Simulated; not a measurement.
# A two-dimensional sheet of SnPb of the honeycomb type: a line through a two-coordinate scan, part 2 of 2

One line of a two-coordinate grid on a two-dimensional sheet of SnPb of the honeycomb type (2 atoms in the cell): buckling: height of Sn1 above Pb2 is varied, at lattice constant a of the sheet (both vectors scaled alike) = 4.781 Å.

DFT PBE+D3(BJ), scalar-relativistic, plane waves, PAW. The steps go on from the part before.

## 6. Grid point (4.781 Å, 0.778 Å)

The input, input.yaml:

```yaml
crystal:
  lattice:
    - [4.781, 0.0, 0.0]
    - [-2.3905, 4.1404674555, 0.0]
    - [0.0, 0.0, 28.0]
  atoms:
    - { symbol: Sn, position: [0.3333333333, 0.6666666667, 0.5138928571] }
    - { symbol: Pb, position: [0.6666666667, 0.3333333333, 0.4861071429] }
  periodic: [true, true, false]
basis:
  ecutwfc: 420
kpoints:
  mp_grid: { grid: [12, 12, 1] }
hamiltonian:
  xc: pbe
  dispersion: d3bj
scf:
  occupations: { method: gaussian, width: 0.1 }
output:
  forces: true
  stress: true
  eigenvalues: true
```

Launch:

```bash
dft run input.yaml --threads 1 --pin off --max-ram 3072MiB --backend cpu --events-out ev --progress --plain --runs-dir out
```

The program printed, shortened:

```text
[...]
SCF converged after 7 iterations
Free energy (F): -17929.868895 eV
[...]
E sigma→0 (E₀):  -17929.868273 eV
Entropy (-TS):   -0.001243 eV (-0.621 meV/atom)
Fermi energy:    -4.172947 eV
[...]
--- Forces (eV/Å), atoms counted from 1 ---
  atom   1  Sn     0.00000000     0.00000000     0.33688107
  atom   2  Pb    -0.00000000    -0.00000000    -0.33688093
[...]
--- 2D stress c σ (N/m, compression-positive) ---
        0.296584      -0.000000       0.000000
       -0.000000       0.296584       0.000000
        0.000000       0.000000       0.000000
  P = ½ c Tr σ = 0.2966 N/m
--- Band table (eV; the first three rows and the last of 19) ---
  k-point 0: bands = ["-25.5132", "-25.4950", "-25.4950", "-25.4549", "-25.4549", "-20.9689", "-20.9411", "-20.9411", "-20.9007", "-20.9007", "-14.1314", "-7.9332", "-4.5815", "-4.4301", "-4.4301", "-1.9623", "-0.8745", "-0.8745"]
[...]
  ° read free of the cell's end (the report's vacuum.weakly_bound_levels)
```

Wall time 57 s (1 thread of Intel Xeon Platinum 8488C (Sapphire Rapids), shared host); peak memory 0.72 GiB.

Read from this run: work function 4.27 eV (top face), 4.08 eV (bottom face).

## 7. Grid point (4.781 Å, 0.972 Å)

input.yaml: that of step 6 with these lines changed.

```diff
@@ -6,4 +6,4 @@
   atoms:
-    - { symbol: Sn, position: [0.3333333333, 0.6666666667, 0.5138928571] }
-    - { symbol: Pb, position: [0.6666666667, 0.3333333333, 0.4861071429] }
+    - { symbol: Sn, position: [0.3333333333, 0.6666666667, 0.5173571429] }
+    - { symbol: Pb, position: [0.6666666667, 0.3333333333, 0.4826428571] }
   periodic: [true, true, false]
```

Launch:

```bash
dft run input.yaml --threads 1 --pin off --max-ram 3072MiB --backend cpu --events-out ev --progress --plain --runs-dir out
```

The program printed:

```text
[... 32 lines left out ...]
SCF 1 converged in 7 iterations: F = -17929.884262 eV  dr2 = 1.88e-8
SCF converged after 7 iterations
Free energy (F): -17929.884262 eV
Harris-Foulkes:  -17929.884262 eV  (|F-HF|=1.58e-8)
Internal energy: -17929.881571 eV  (E = F + TS)
E sigma→0 (E₀):  -17929.882916 eV
Entropy (-TS):   -0.002691 eV (-1.345 meV/atom)
Fermi energy:    -4.101528 eV
--- Per-component energies (eV) ---
  E_band       = -526.827122
  E_kinetic    = 474.665499
  E_local      = -24510.143744  (includes V_loc(G=0)·N_el)
  E_nonlocal   = 317.157191
  E_hartree    = 12054.538971
  E_xc         = -600.977555
  E_vxc        = -225.325167  (∫ρ·V_xc dr)
  E_paw        = -14543.129256  (= ΣΔE_a)
  E_vpaw       = -692.258503  (= ΣTr[D̂ρ^β])
  E_aug_tail   = 0.000049  (compensation charges beyond the density's cutoff)
  E_ewald      = 8878.316387
  E_disp       = -0.309111  (pairwise vdW)
  E_smearing   = -0.002691  (= −TS)
  E_closure    = -0.000000  (closes the sum)
  Σ components = -17929.884262   (vs F -17929.884262, Δ=0.00e0)
--- Forces (eV/Å), atoms counted from 1 ---
  atom   1  Sn     0.00000000     0.00000000    -0.15965819
  atom   2  Pb    -0.00000000    -0.00000000     0.15962661
  max |Σ_I F_I| component: 3.16e-5 eV/Å
--- 2D stress c σ (N/m, compression-positive) ---
       -0.263960      -0.000000       0.000000
       -0.000000      -0.263960      -0.000000
        0.000000       0.000000       0.000000
  P = ½ c Tr σ = -0.2640 N/m
--- Band table (eV; the first three rows and the last of 19) ---
  k-point 0: bands = ["-25.3511", "-25.3287", "-25.3287", "-25.2599", "-25.2599", "-20.7857", "-20.7489", "-20.7489", "-20.6975", "-20.6975", "-13.7947", "-8.1698", "-4.0806", "-4.0806", "-4.0415", "-2.2559", "-0.7601", "-0.7601"]
  k-point 1: bands = ["-25.3510", "-25.3288", "-25.3287", "-25.2600", "-25.2597", "-20.7849", "-20.7499", "-20.7490", "-20.6978", "-20.6964", "-13.7413", "-8.2700", "-4.8119", "-4.2016", "-3.2415", "-2.2544", "-0.9183", "-0.5649"]
  k-point 2: bands = ["-25.3509", "-25.3291", "-25.3285", "-25.2600", "-25.2592", "-20.7826", "-20.7526", "-20.7493", "-20.6985", "-20.6932", "-13.5837", "-8.5913", "-5.3074", "-4.4830", "-2.7159", "-2.2741", "-0.9230", "-0.0824"]
  k-point 18: bands = ["-25.3504", "-25.3301", "-25.3277", "-25.2611", "-25.2562", "-20.7691", "-20.7636", "-20.7545", "-20.7030", "-20.6780", "-12.2196", "-10.8000", "-6.4953", "-4.1868", "-4.1800", "-0.4358", "0.1734", "0.6423"]
```

It took 35 s on 1 thread of Intel Xeon Platinum 8488C (Sapphire Rapids), shared host; peak memory 0.74 GiB.

From the log: work function 4.20 eV (top face), 4.01 eV (bottom face).

## 8. The run at (4.781 Å, 1.166 Å)

input.yaml: that of step 7 with these lines changed.

```diff
@@ -6,4 +6,4 @@
   atoms:
-    - { symbol: Sn, position: [0.3333333333, 0.6666666667, 0.5173571429] }
-    - { symbol: Pb, position: [0.6666666667, 0.3333333333, 0.4826428571] }
+    - { symbol: Sn, position: [0.3333333333, 0.6666666667, 0.5208214286] }
+    - { symbol: Pb, position: [0.6666666667, 0.3333333333, 0.4791785714] }
   periodic: [true, true, false]
```

Launch:

```bash
dft run input.yaml --threads 1 --pin off --max-ram 3072MiB --backend cpu --events-out ev --progress --plain --runs-dir out
```

The program printed, shortened:

```text
Warning: RAYON_NUM_THREADS=1 ignored (pool sized by the plan → 1); use --threads N
[...]
Pseudopotentials: kind: paw
Pseudopotential: Sn, paw, valence charge 14, recommended cutoff 420 eV (normal), Sn.paw
Pseudopotential: Pb, paw, valence charge 14, recommended cutoff 420 eV (normal), Pb.paw
Functional definition: PBE
[...]
Crystal: 2 atoms, lattice volume = 554.276 Å³
Basis set: ecut = 420 eV, 10719 PW (Γ), exchange–correlation on 64×64×384 points (8 copies of the dense FFT grid, shifted against one another)
Bands: 18, of which v1, the nominal top of the filled ones, is band 14 counted from 1 (13 counted from 0)
Symmetry: 6 space group operations
Space group: P3m1 (ITA 156), of the structure as read, at distance tolerance 8.2e-5 Å
k-points: 19 of 144 (time reversal used)
[...]
SCF iter   1: F=—  HF=-17929.804043 eV  |F-HF|=—  |Δ(HF+E_count)|=         —  Δρ=5.93e-4  dr2=6.09e-3  ethr=1.77e-3  ⟨swp⟩=9.4  Hψ=2479  notcnv=0
[...]
SCF iter   7: F=-17929.803826 eV  HF=-17929.803826 eV  |F-HF|=4.37e-8  |Δ(HF+E_count)|=   2.19e-8  Δρ=1.23e-6  dr2=1.37e-8  ethr=3.57e-10  ⟨swp⟩=13.8  Hψ=2355  notcnv=0
[...]
SCF converged after 7 iterations
Free energy (F): -17929.803826 eV
[...]
E sigma→0 (E₀):  -17929.800333 eV
Entropy (-TS):   -0.006986 eV (-3.493 meV/atom)
Fermi energy:    -3.951346 eV
[...]
--- Forces (eV/Å), atoms counted from 1 ---
  atom   1  Sn     0.00000000     0.00000000    -0.62279193
  atom   2  Pb    -0.00000000    -0.00000000     0.62274817
[...]
--- 2D stress c σ (N/m, compression-positive) ---
       -0.810336      -0.000000       0.000000
       -0.000000      -0.810336      -0.000000
        0.000000       0.000000       0.000000
  P = ½ c Tr σ = -0.8103 N/m
--- Band table (eV; the first three rows and the last of 19) ---
  k-point 0: bands = ["-25.2495", "-25.2266", "-25.2266", "-25.1439", "-25.1439", "-20.6725", "-20.6398", "-20.6398", "-20.5745", "-20.5745", "-13.4923", "-8.4352", "-3.7712", "-3.7712", "-3.5787", "-2.5691", "-0.7104", "-0.7104"]
[...]
```

Run time: 49 s. Hardware: 1 thread of Intel Xeon Platinum 8488C (Sapphire Rapids), shared host; peak memory 0.74 GiB.

Read from this run: work function 4.05 eV (top face), 3.85 eV (bottom face).

## 9. The run at (4.781 Å, 1.361 Å)

input.yaml: that of step 8 with these lines changed.

```diff
@@ -6,4 +6,4 @@
   atoms:
-    - { symbol: Sn, position: [0.3333333333, 0.6666666667, 0.5208214286] }
-    - { symbol: Pb, position: [0.6666666667, 0.3333333333, 0.4791785714] }
+    - { symbol: Sn, position: [0.3333333333, 0.6666666667, 0.5243035714] }
+    - { symbol: Pb, position: [0.6666666667, 0.3333333333, 0.4756964286] }
   periodic: [true, true, false]
```

Launch:

```bash
dft run input.yaml --threads 1 --pin off --max-ram 3072MiB --backend cpu --events-out ev --progress --plain --runs-dir out
```

The program printed, shortened:

```text
[...]
SCF converged after 7 iterations
Free energy (F): -17929.651895 eV
[...]
E sigma→0 (E₀):  -17929.646471 eV
Entropy (-TS):   -0.010848 eV (-5.424 meV/atom)
Fermi energy:    -3.990080 eV
[...]
--- Forces (eV/Å), atoms counted from 1 ---
  atom   1  Sn    -0.00000000     0.00000000    -0.86740101
  atom   2  Pb     0.00000000    -0.00000000     0.86734657
[...]
--- 2D stress c σ (N/m, compression-positive) ---
       -1.321694      -0.000000       0.000000
       -0.000000      -1.321694      -0.000000
        0.000000       0.000000       0.000000
  P = ½ c Tr σ = -1.3217 N/m
--- Band table (eV; the first three rows and the last of 19) ---
  k-point 0: bands = ["-25.2333", "-25.2147", "-25.2147", "-25.1384", "-25.1384", "-20.6589", "-20.6354", "-20.6354", "-20.5721", "-20.5721", "-13.2674", "-8.7485", "-3.5405", "-3.5405", "-3.2379", "-2.9038", "-0.7563", "-0.7563"]
[...]
```

It took 18 s on 1 thread of Intel Xeon Platinum 8488C (Sapphire Rapids), shared host; peak memory 0.74 GiB.

From the log: work function 4.11 eV (top face), 3.87 eV (bottom face).

## 10. Results

What follows sums up all 2 parts.

| buckling: height of Sn1 above Pb2 (Å) | step | energy (meV/atom) | slope (meV/atom per Å) | work function of the top face (eV) |
| --- | --- | --- | --- | --- |
| 0.000 | – | 239 | 0 | 4.42 |
| 0.194 | 3 | 209 | −284 | 4.46 |
| 0.389 | 4 | 141 | −391 | 4.48 |
| 0.583 | 5 | 63 | −369 | 4.30 |
| 0.778 | 6 | 8 | −168 | 4.27 |
| 0.972 | 7 | 0 | 80 | 4.20 |
| 1.166 | 8 | 40 | 311 | 4.05 |
| 1.361 | 9 | 116 | 434 | 4.11 |

Energies count from the lowest point of the line. Rows without a step come from runs not printed here or follow by symmetry. Slopes come from the forces (and the stress, where the cell changes), not from differences of energies.

In words: Along the line the energy is lowest at 0.972 Å. A fit to energies and slopes at the lowest point and its two neighbours puts the minimum at 0.9080 Å, with a curvature of about 1200 meV/atom per Å². The highest point computed, at 0.000 Å, lies 239 meV/atom above the lowest. This is one cut through a surface in two coordinates; the map's lowest point lies off it. The gap on the mesh closes on part of the grid. The runs treat Pb without spin-orbit coupling.
